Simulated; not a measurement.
Predict the output of the script below (Python API).

`bde.py`
```python
"""X-H bond energies of CH7NSSi2 without relaxation."""

import dft as az


def energy(molecule, charge=0, unpaired=0):
    calc = (
        molecule.calculation()
        .basis(gaussian="cc-pVDZ")
        .functional("PBE0", dispersion="d3bj")
    )
    if charge:
        calc = calc.charge(charge)
    if unpaired:
        calc = calc.spin("collinear", total=unpaired)
    return calc.run().report["free_energy_ev"]

def without(molecule, index):
    rest = az.Crystal.molecule()
    for i, site in enumerate(molecule.cartesian_sites):
        if i != index:
            rest = rest.atom(site.symbol, site.position_ang)
    return rest

geometry_ang = [
    ("C", (-1.8776, 1.4522, -0.3767)),
    ("N", (-0.8561, 1.1382, 0.2268)),
    ("Si", (-0.1311, -0.3325, -0.3353)),
    ("Si", (1.3718, -1.291, 1.2493)),
    ("S", (0.9789, 0.2021, -2.1142)),
    ("H", (-2.3956, 0.9626, -1.2271)),
    ("H", (-2.4122, 2.4251, -0.0743)),
    ("H", (-1.1454, -1.2515, -0.7209)),
    ("H", (0.5578, -1.6369, 2.5376)),
    ("H", (2.4205, -0.389, 1.6439)),
    ("H", (1.8861, -2.5587, 0.7436)),
    ("H", (1.68, 1.2241, -1.5187)),
]
molecule = az.Crystal.molecule()
for symbol, xyz in geometry_ang:
    molecule = molecule.atom(symbol, xyz)

whole = energy(molecule, 0)
hydrogen = energy(az.Crystal.molecule().atom("H", (0, 0, 0)), 0, 1)
print(f"E(molecule) = {whole:.5f} eV, E(H) = {hydrogen:.5f} eV")
for index in [6, 7, 10]:
    radical = energy(without(molecule, index), 0, 1)
    print(f"H{index}: homolysis {96.485332 * (radical + hydrogen - whole):.1f} kJ/mol")
    anion = energy(without(molecule, index), -1)
    print(f"H{index}: loss of a proton {96.485332 * (anion - whole):.1f} kJ/mol")
```

```console
$ python bde.py
E(molecule) = -29218.33702 eV, E(H) = -13.61358 eV
H6: homolysis 404.4 kJ/mol
H6: loss of a proton 1727.8 kJ/mol
H7: homolysis 356.2 kJ/mol
H7: loss of a proton 1559.4 kJ/mol
H10: homolysis 367.8 kJ/mol
H10: loss of a proton 1571.7 kJ/mol
```

Notes:
- Total energies depend on the basis set; only differences at equal settings carry meaning.
- The geometry is a force-field or estimated start, not a minimum of this method, and the basis set is short of its limit. All parts are taken at fixed geometry, without zero-point energy.
- Anions want diffuse functions, which this basis lacks.
- The whole script took 51 s on 1 thread of Arm Neoverse V2, on a shared host, peak memory 0.42 GiB.
